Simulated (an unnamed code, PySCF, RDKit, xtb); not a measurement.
# CH4GeSe: from the formula to a structure, part 2 of 2

Only the formula CH4GeSe is given. Aim: find the structure of lowest free energy at 298.15 K, then its properties.

xtb, the unnamed code and PySCF; isolated molecules. Earlier steps stand in the parts before.

**11. c074ar at CCSD(T)/def2-TZVP**

input.yaml

```yaml
crystal:
  periodic: [false, false, false]
  atoms:
    - {symbol: C, position_ang: [-0.120808, -0.224790, 0.197749]}
    - {symbol: Ge, position_ang: [2.950643, -1.684073, -0.494295]}
    - {symbol: Se, position_ang: [0.660868, -2.003922, -0.107175]}
    - {symbol: H, position_ang: [2.832760, -0.099786, -0.320471]}
    - {symbol: H, position_ang: [-0.846524, -0.028822, -0.595788]}
    - {symbol: H, position_ang: [-0.624080, -0.236072, 1.168133]}
    - {symbol: H, position_ang: [0.673428, 0.523777, 0.185171]}
basis:
  gaussian: {orbitals: def2-TZVP}
correlation: {method: ccsd_t, frozen_orbitals: {H: 0, Ge: 9, C: 1, Se: 9}}
```

Started as:

```bash
$ dft run input.yaml --threads 2 --pin off --max-ram 4350MiB --events-out events.jsonl --progress --plain --runs-dir runs
```

The program printed, shortened:

```text
Warning: RAYON_NUM_THREADS=2 ignored (pool sized by the plan → 2); use --threads N
Functional definition: HF
  name "HF"
[...]
1051 factors; integrals over basis functions are off by at most 1.4e-3 eV
[...]
mean field -122870.90746044 eV, -4515.4225642789 hartree, gradient 1.6e-6 eV, S^2 0.000000; 0 other end points of the search recorded, 0 dependent functions left out
19 core orbitals not correlated: weight in the atoms' cores, before any rotation towards them, 1.000 or more for the frozen orbitals, at most 0.000 for the correlated occupied ones
reference -122870.90746044 eV, -4515.4225642789 hartree; 19, 19 occupied and 113, 113 virtual orbitals, 1051 factors
second order -18.32648397 eV of doubles, -0.00000000 eV of singles
cycle   1  -18.34008618 eV  change   -1.4e-2 eV  update   1.1e-1
[...]
cycle  11  -19.00378029 eV  change   -2.2e-5 eV  update   1.1e-5
perturbative correction -0.78265083 eV, -0.0287618875 hartree
Total energy: -122890.69389156 eV, -4516.1497022108 hartree
```

Run time: 38 s. Hardware: 2 threads of Intel Xeon at 2.70GHz, shared host; peak memory 1.1 GiB.

**12. The ranking**

Energies in kcal/mol from c578a; G adds the thermal terms to the CCSD(T)/def2-TZVP energy. The columns left of the relaxed level are at the tight-binding geometries, except for labels with r, relaxed at the screening level.

```tsv
label	SMILES	spin	r2SCAN-D4/def2-SVP	PBE0-D3(BJ)/pcseg-1	HF/def2-TZVP	MP2/def2-TZVP	CCSD(T)/def2-TZVP	G	share at equilibrium	T1
c578a	[CH3][GeH]=[Se]	singlet	0.0	0.0	0.0	0.0	0.0	0.0	100.0 %	0.014
c074ar	[CH3][Se][GeH] ‡	singlet	10.1	9.8	12.1	15.5	12.8	12.2	< 0.1 %	0.014
c267a	[CH2]1[GeH2][Se]1	singlet	19.8	20.9	23.2	17.6	18.4	17.9	< 0.1 %	0.011
```

‡ marks the bonded skeleton alone, with all bonds drawn single: no Lewis structure was assigned that passes a check against the bond lengths.

Lowest found: c578a, `[CH3][GeH]=[Se]`, a singlet of point group Cs. Bond lengths: C1–Ge2 1.947 Å, Ge2–Se3 2.164 Å, C1–H4 1.097 Å, C1–H5 1.097 Å, C1–H6 1.093 Å, Ge2–H7 1.544 Å. Angles: C1–Ge2–Se3 125.8°, C1–Ge2–H7 111.1°, Se3–Ge2–H7 123.1°, Ge2–C1–H4 109.6°, Ge2–C1–H5 109.6°, Ge2–C1–H6 110.0°, H4–C1–H5 108.1°, H4–C1–H6 109.8°, H5–C1–H6 109.8°.

```xyz
7

C     0.0723   -0.0945    0.4458
Ge    1.5589   -1.0257   -0.4000
Se    1.7223   -1.5042   -2.5039
H     0.4382    0.8196    0.9294
H    -0.3706   -0.7345    1.2187
H    -0.6833    0.1595   -0.3025
H     2.6434   -1.3954    0.6352
```

**13. Density, orbitals and dipole (PBE0/def2-TZVPD)**

input.yaml

```yaml
crystal:
  periodic: [false, false, false]
  atoms:
    - {symbol: C, position_ang: [0.072309, -0.094480, 0.445817]}
    - {symbol: Ge, position_ang: [1.558926, -1.025685, -0.399962]}
    - {symbol: Se, position_ang: [1.722276, -1.504195, -2.503861]}
    - {symbol: H, position_ang: [0.438162, 0.819566, 0.929414]}
    - {symbol: H, position_ang: [-0.370599, -0.734492, 1.218725]}
    - {symbol: H, position_ang: [-0.683346, 0.159460, -0.302538]}
    - {symbol: H, position_ang: [2.643416, -1.395357, 0.635208]}
basis:
  gaussian:
    orbitals: def2-TZVPD
hamiltonian:
  xc: pbe0
output:
  forces: true
  orbitals: {seedname: orbitals}
total_charge: 0
```

Started as:

```bash
$ dft run input.yaml --threads 2 --pin off --max-ram 4350MiB --events-out events.jsonl --progress --plain --runs-dir runs
```

The program printed, shortened:

```text
Warning: RAYON_NUM_THREADS=2 ignored (pool sized by the plan → 2); use --threads N
[... 2 set-up lines as earlier in the session ...]
[...]
1257 factors; their error is unknown
[...]
mean field -122954.86174593 eV, -4518.5078273643 hartree, gradient 3.8e-5 eV, S^2 0.000000; 0 other end points of the search recorded, 0 dependent functions left out
[...]
reference -122954.86178855 eV, -4518.5078289306 hartree; 38, 38 occupied and 146, 146 virtual orbitals, 1257 factors
Total energy: -122954.86178855 eV, -4518.5078289306 hartree
Atom 0 at     0.072309    -0.094480     0.445817 Å, force    -0.087566     0.050611     0.024906 eV/Å
Atom 1 at     1.558926    -1.025685    -0.399962 Å, force    -0.068284     0.002999    -0.179046 eV/Å
Atom 2 at     1.722276    -1.504195    -2.503861 Å, force    -0.011779     0.043928     0.203393 eV/Å
Atom 3 at     0.438162     0.819566     0.929414 Å, force    -0.033755    -0.127921    -0.064574 eV/Å
Atom 4 at    -0.370599    -0.734492     1.218725 Å, force     0.072145     0.076414    -0.102325 eV/Å
Atom 5 at    -0.683346     0.159460    -0.302538 Å, force     0.120272    -0.043315     0.105198 eV/Å
Atom 6 at     2.643416    -1.395357     0.635208 Å, force     0.008966    -0.002716     0.012448 eV/Å
Dipole moment:    -0.206542     0.241076     0.714808 e Å
```

Run time: 6 s. Hardware: 2 threads of Intel Xeon at 2.70GHz, shared host.

**14. Frequencies after a tight-binding relaxation (GFN2-xTB)**

start.xyz

```xyz
7
c578a
C      0.072309    -0.094480     0.445817
Ge     1.558926    -1.025685    -0.399962
Se     1.722276    -1.504195    -2.503861
H      0.438162     0.819566     0.929414
H     -0.370599    -0.734492     1.218725
H     -0.683346     0.159460    -0.302538
H      2.643416    -1.395357     0.635208
```

Started as:

```bash
$ xtb start.xyz --gfn 2 --ohess tight
```

The program printed, shortened:

```text
* xtb version 6.7.1
[...]
          :  # basis functions                  28          :
[...]
          :  # electrons                        18          :
[...]
          :  Hamiltonian                  GFN2-xTB          :
[...]
          :  net charge                          0          :
          :  unpaired electrons                  0          :
[...]
   *** convergence criteria satisfied after 14 iterations ***
[...]
   *** GEOMETRY OPTIMIZATION CONVERGED AFTER 7 ITERATIONS ***
[...]
   *** convergence criteria satisfied after 3 iterations ***
[...]
         ::                     SUMMARY                     ::
         :::::::::::::::::::::::::::::::::::::::::::::::::::::
         :: total energy              -9.301819005921 Eh    ::
         :: gradient norm              0.000142720878 Eh/a0 ::
         :: HOMO-LUMO gap              2.747520820925 eV    ::
         ::.................................................::
         :: SCC energy                -9.373930478254 Eh    ::
         :: -> isotropic ES           -0.002715177333 Eh    ::
         :: -> anisotropic ES          0.001949635632 Eh    ::
         :: -> anisotropic XC          0.003935411298 Eh    ::
         :: -> dispersion             -0.003714230045 Eh    ::
         :: repulsion energy           0.072111472333 Eh    ::
         :: add. restraining           0.000000000000 Eh    ::
         :: total charge               0.000000000000 e     ::
         :::::::::::::::::::::::::::::::::::::::::::::::::::::
[...]
         9        2.0000           -0.3686632             -10.0318 (HOMO)
        10                         -0.2676936              -7.2843 (LUMO)
[...]
     #   Z          covCN         q      C6AA      α(0)
     1   6 C        3.656    -0.151    23.749     6.995
     2  32 Ge       2.701     0.254   215.191    28.607
     3  34 Se       0.901    -0.277   235.774    26.910
     4   1 H        0.925     0.065     2.138     2.287
     5   1 H        0.925     0.065     2.139     2.287
     6   1 H        0.925     0.067     2.115     2.274
     7   1 H        0.919    -0.025     3.529     2.938
[...]
          | TOTAL ENERGY               -9.301819005920 Eh   |
          | TOTAL ENTHALPY             -9.253709439728 Eh   |
          | TOTAL FREE ENERGY          -9.290858385097 Eh   |
          | GRADIENT NORM               0.000142738332 Eh/α |
[...]
```

**15. Electronic excitations (TD-B3LYP/def2-SVPD)**

An in-house driver calls PySCF's response routines at TD-B3LYP/def2-SVPD; it has no typed input.

The program printed:

```text
coarse grid: 29816 points
cycle   1  E = -4518.4982104103  dE = -1.321e+00  |g| = 6.165e-01  |ddm| = 3.045e+00
cycle   2  E = -4518.1450761224  dE =  3.531e-01  |g| = 1.192e+00  |ddm| = 2.272e+00
cycle   3  E = -4518.5701903702  dE = -4.251e-01  |g| = 2.570e-01  |ddm| = 1.829e+00
cycle   4  E = -4518.5897425801  dE = -1.955e-02  |g| = 5.320e-02  |ddm| = 3.791e-01
cycle   5  E = -4518.5905994616  dE = -8.569e-04  |g| = 1.604e-02  |ddm| = 8.040e-02
cycle   6  E = -4518.5906723846  dE = -7.292e-05  |g| = 2.533e-03  |ddm| = 1.970e-02
cycle   7  E = -4518.5906735934  dE = -1.209e-06  |g| = 7.017e-04  |ddm| = 3.793e-03
final grid: 58808 points
cycle   8  E = -4518.5906128239  dE =  5.843e-07  |g| = 1.491e-03  |ddm| = 3.946e-03
cycle   9  E = -4518.5906094946  dE =  3.329e-06  |g| = 3.447e-03  |ddm| = 7.021e-03
cycle  10  E = -4518.5906136161  dE = -4.121e-06  |g| = 1.667e-04  |ddm| = 4.814e-03
cycle  11  E = -4518.5906136204  dE = -4.315e-09  |g| = 1.584e-05  |ddm| = 1.650e-04
cycle  12  E = -4518.5906136205  dE = -7.276e-11  |g| = 2.383e-06  |ddm| = 2.293e-05
converged SCF energy = -4518.5906136205

Static polarisability (au): isotropic 78.116, principal 58.096 70.950 105.302

Singlet excitations
state   eV       nm        f      main configurations
  1   2.4728    501.4   0.00002   H->L 1.00
  2   4.2629    290.8   0.09861   H-1->L 0.91
  3   4.4844    276.5   0.03502   H->L+1 0.98
  4   5.1296    241.7   0.00047   H-2->L 0.94
  5   5.3113    233.4   0.03147   H-1->L+1 0.93
  6   5.5240    224.4   0.05332   H->L+2 0.94
  7   6.0147    206.1   0.00101   H-3->L 0.98
  8   6.0618    204.5   0.02197   H->L+3 0.96

Triplet excitations (Tamm-Dancoff, eV): 2.1876 2.5814 3.9994
```

The roots found:

```tsv
excited state	energy (eV)	strength
1	2.473	0.0000
2	4.263	0.0986
3	4.484	0.0350
4	5.130	0.0005
5	5.311	0.0315
6	5.524	0.0533
7	6.015	0.0010
8	6.062	0.0220
```

**16. NMR shieldings (GIAO PBE0/pcSseg-1)**

An in-house driver calls PySCF's response routines at GIAO PBE0/pcSseg-1; it has no typed input.

The program printed:

```text
coarse grid: 29816 points
cycle   1  E = -4517.8983404889  dE = -1.511e+00  |g| = 1.126e+00  |ddm| = 2.640e+00
cycle   2  E = -4517.6403964834  dE =  2.579e-01  |g| = 1.334e+00  |ddm| = 1.890e+00
cycle   3  E = -4517.9497108759  dE = -3.093e-01  |g| = 4.720e-01  |ddm| = 1.795e+00
cycle   4  E = -4518.0088025932  dE = -5.909e-02  |g| = 9.557e-02  |ddm| = 6.249e-01
cycle   5  E = -4518.0103659046  dE = -1.563e-03  |g| = 2.344e-02  |ddm| = 1.094e-01
cycle   6  E = -4518.0105088564  dE = -1.430e-04  |g| = 7.298e-03  |ddm| = 2.859e-02
cycle   7  E = -4518.0105218967  dE = -1.304e-05  |g| = 7.054e-04  |ddm| = 6.040e-03
cycle   8  E = -4518.0105220751  dE = -1.784e-07  |g| = 2.195e-04  |ddm| = 1.571e-03
final grid: 58808 points
cycle   9  E = -4518.0105046635  dE =  6.646e-09  |g| = 3.632e-04  |ddm| = 1.078e-03
cycle  10  E = -4518.0105045583  dE =  1.053e-07  |g| = 7.020e-04  |ddm| = 1.394e-03
cycle  11  E = -4518.0105047032  dE = -1.449e-07  |g| = 8.027e-05  |ddm| = 9.021e-04
cycle  12  E = -4518.0105047042  dE = -9.677e-10  |g| = 8.365e-06  |ddm| = 6.031e-05
converged SCF energy = -4518.0105047042

GIAO shielding tensors (ppm)
atom      isotropic    diamagn.    paramagn.     s11        s22        s33       span
  0 C      161.136     253.660     -92.524    134.545    158.431    190.432     55.887
  1 Ge     739.828    2756.340   -2016.512   -214.125   1165.106   1268.503   1482.628
  2 Se     671.976    3001.408   -2329.432   -170.684   -102.216   2288.829   2459.513
  3 H       29.921      30.153      -0.232     26.140     26.805     36.818     10.678
  4 H       29.922      29.848       0.074     26.141     26.806     36.819     10.677
  5 H       29.517      31.105      -1.588     25.160     28.533     34.858      9.698
  6 H       22.458      26.239      -3.781     16.425     17.118     33.832     17.408
```

Isotropic shieldings, averaged over atoms that the bond graph makes equivalent (absolute, not shifts; non-relativistic, which misses 10 ppm and more beside bromine and heavier atoms):

```tsv
atoms	shielding (ppm)
C1	161.1
Ge2	739.8
Se3	672.0
H4, H5, H6	29.79
H7	22.46
```

**17. The cation at the same geometry (PBE0/def2-TZVPD)**

Edit input.yaml of step 13 so:

```diff
@@ -11,9 +11,5 @@
 basis:
-  gaussian:
-    orbitals: def2-TZVPD
-hamiltonian:
-  xc: pbe0
-output:
-  forces: true
-  orbitals: {seedname: orbitals}
-total_charge: 0
+  gaussian: {orbitals: def2-TZVPD}
+total_charge: 1
+magnetization: {spin_polarized: true, initial_magnetization: 1}
+hamiltonian: {xc: {name: PBE0}}
```

Started as:

```bash
$ dft run input.yaml --threads 2 --pin off --max-ram 4350MiB --events-out events.jsonl --progress --plain --runs-dir runs
```

The program printed:

```text
Warning: RAYON_NUM_THREADS=2 ignored (pool sized by the plan → 2); use --threads N
[... 2 set-up lines as earlier in the session ...]
  parameter a = 0.25
  parameter kappa = 0.804
  parameter beta = 0.06672455060314922
  exchange = (1 - a)*pbe_x(kappa = kappa, mu = beta*pi^2/3) + a*exact_x
  correlation = pbe_c(beta = beta)
1257 factors; their error is unknown
mean field evaluation 1: about -122936.1455 eV, gradient 4.7e1 eV
mean field evaluation 2: about -122918.5809 eV, gradient 6.3e1 eV
mean field evaluation 4: about -122945.5659 eV, gradient 9.3e0 eV
mean field evaluation 8: about -122945.9542 eV, gradient 1.9e-1 eV
mean field evaluation 16: about -122946.4622 eV, gradient 1.8e-3 eV
mean field evaluation 32: about -122945.9717 eV, gradient 4.0e0 eV
mean field -122946.46222733 eV, -4518.1991507490 hartree, gradient 3.3e-5 eV, S^2 0.756944; 2 other end points of the search recorded, 0 dependent functions left out
reference -122946.46225626 eV, -4518.1991518124 hartree; 38, 37 occupied and 146, 147 virtual orbitals, 1257 factors
Total energy: -122946.46225626 eV, -4518.1991518124 hartree
```

It took 17 s on 2 threads of Intel Xeon at 2.70GHz, shared host; peak memory 0.75 GiB.

Difference from the parent: 8.40 eV.

**18. The anion at the same geometry (PBE0/def2-TZVPD)**

input.yaml

```yaml
crystal:
  periodic: [false, false, false]
  atoms:
    - symbol: C
      position_ang: [0.072309, -0.094480, 0.445817]
    - symbol: Ge
      position_ang: [1.558926, -1.025685, -0.399962]
    - symbol: Se
      position_ang: [1.722276, -1.504195, -2.503861]
    - symbol: H
      position_ang: [0.438162, 0.819566, 0.929414]
    - symbol: H
      position_ang: [-0.370599, -0.734492, 1.218725]
    - symbol: H
      position_ang: [-0.683346, 0.159460, -0.302538]
    - symbol: H
      position_ang: [2.643416, -1.395357, 0.635208]
basis:
  gaussian:
    orbitals: def2-TZVPD
total_charge: -1
magnetization:
  spin_polarized: true
  initial_magnetization: 1
hamiltonian:
  xc: {name: PBE0}
scf:
  lower_state_search: off
```

Started as:

```bash
$ dft run input.yaml --threads 2 --pin off --max-ram 4350MiB --events-out events.jsonl --progress --plain --runs-dir runs
```

The program printed, shortened:

```text
Warning: RAYON_NUM_THREADS=2 ignored (pool sized by the plan → 2); use --threads N
[... 2 set-up lines as earlier in the session ...]
[...]
1257 factors; their error is unknown
[...]
mean field -122955.49351242 eV, -4518.5310443547 hartree, gradient 5.1e-6 eV, S^2 0.755389; 0 other end points of the search recorded, 0 dependent functions left out
reference -122955.49355576 eV, -4518.5310459474 hartree; 39, 38 occupied and 145, 146 virtual orbitals, 1257 factors
Total energy: -122955.49355576 eV, -4518.5310459474 hartree
Checks for a lower state left out: stability, starts, cluster_reference, orbital_swaps, neighbouring_geometries, increment
```

It took 7.8 s on 2 threads of Intel Xeon at 2.70GHz, shared host; peak memory 0.66 GiB.

Parent less the species with the added electron: 0.63 eV.

**19. The triplet at the same geometry (PBE0/def2-TZVPD)**

input.yaml

```yaml
crystal:
  periodic: [false, false, false]
  atoms:
    - {symbol: C, position_ang: [0.072309, -0.094480, 0.445817]}
    - {symbol: Ge, position_ang: [1.558926, -1.025685, -0.399962]}
    - {symbol: Se, position_ang: [1.722276, -1.504195, -2.503861]}
    - {symbol: H, position_ang: [0.438162, 0.819566, 0.929414]}
    - {symbol: H, position_ang: [-0.370599, -0.734492, 1.218725]}
    - {symbol: H, position_ang: [-0.683346, 0.159460, -0.302538]}
    - {symbol: H, position_ang: [2.643416, -1.395357, 0.635208]}
basis:
  gaussian:
    orbitals: def2-TZVPD
magnetization:
  spin_polarized: true
  initial_magnetization: 2
hamiltonian:
  xc: pbe0
```

Started as:

```bash
$ dft run input.yaml --threads 2 --pin off --max-ram 4350MiB --events-out events.jsonl --progress --plain --runs-dir runs
```

The program printed, shortened:

```text
Warning: RAYON_NUM_THREADS=2 ignored (pool sized by the plan → 2); use --threads N
[... 7 set-up lines as earlier in the session ...]
1257 factors; their error is unknown
mean field evaluation 1: about -122946.6026 eV, gradient 3.5e1 eV
mean field evaluation 2: about -122936.9177 eV, gradient 4.9e1 eV
mean field evaluation 4: about -122951.9946 eV, gradient 4.3e0 eV
mean field evaluation 8: about -122952.0562 eV, gradient 1.4e-1 eV
mean field evaluation 16: about -122952.5644 eV, gradient 8.0e-4 eV
mean field evaluation 32: about -122952.4756 eV, gradient 3.9e-1 eV
mean field -122952.56438637 eV, -4518.4234009575 hartree, gradient 1.6e-5 eV, S^2 2.006857; 2 other end points of the search recorded, 0 dependent functions left out
reference -122952.56442631 eV, -4518.4234024254 hartree; 39, 37 occupied and 145, 147 virtual orbitals, 1257 factors
Total energy: -122952.56442631 eV, -4518.4234024254 hartree
```

Run time: 27 s. Hardware: 2 threads of Intel Xeon at 2.70GHz, shared host; peak memory 1.1 GiB.

It lies 2.30 eV above the singlet.

**20. Results**

This closing draws on all 2 parts.

```
                                                      quantity                                                                               value
                                        lowest structure found                                                        [CH3][GeH]=[Se], singlet, Cs
                                                 next finalist                                [CH3][Se][GeH] ‡, singlet, 12.2 kcal/mol higher in G
                     share at equilibrium, among the finalists                                                                             100.0 %
                                                        funnel  31 starts, 15 minima at GFN2-xTB, 8 screening runs, 2 rescued, 3 relaxed, 3 ranked
harmonic wavenumbers, lowest and highest (PBE0-D3(BJ)/pcseg-1)                                                                    94 and 3207 cm⁻¹
                           rotational constants, same geometry                                                       0.5503, 0.06321, 0.05731 cm⁻¹
                               dipole moment (PBE0/def2-TZVPD)                                                                              3.76 D
                                 HOMO energy (PBE0/def2-TZVPD)                                                                            -6.42 eV
                                 LUMO energy (PBE0/def2-TZVPD)                                                                            -2.36 eV
                               HOMO–LUMO gap (PBE0/def2-TZVPD)                                                                             4.05 eV
                        lowest excitation (TD-B3LYP/def2-SVPD)                                                                 2.47 eV (f = 0.000)
                  strongest of the states computed, same level                                                                 4.26 eV (f = 0.099)
           lowest triplet excitation, same level, Tamm-Dancoff                                                                             2.19 eV
                                    vertical ionisation energy                                                                             8.40 eV
                                    vertical electron affinity                                                                             0.63 eV
                                 vertical triplet less singlet                                                                            +2.30 eV
```

The lowest structure found is `[CH3][GeH]=[Se]`. Among the finalists first place is clear (12.2 kcal/mol); structures outside the list aren't covered. r2SCAN-D4/def2-SVP, PBE0-D3(BJ)/pcseg-1, HF/def2-TZVP and MP2/def2-TZVP already put its bonding pattern lowest among the structures in one piece. Lowest found is not proven lowest: the search is finite, and each finalist counts with one conformer. Patterns outside the rules of the enumeration were met only by chance. The lowest isomer need not be the one that is made and kept in a bottle, which depends on barriers.

‡ marks the bonded skeleton alone, with all bonds drawn single: no Lewis structure was assigned that passes a check against the bond lengths.
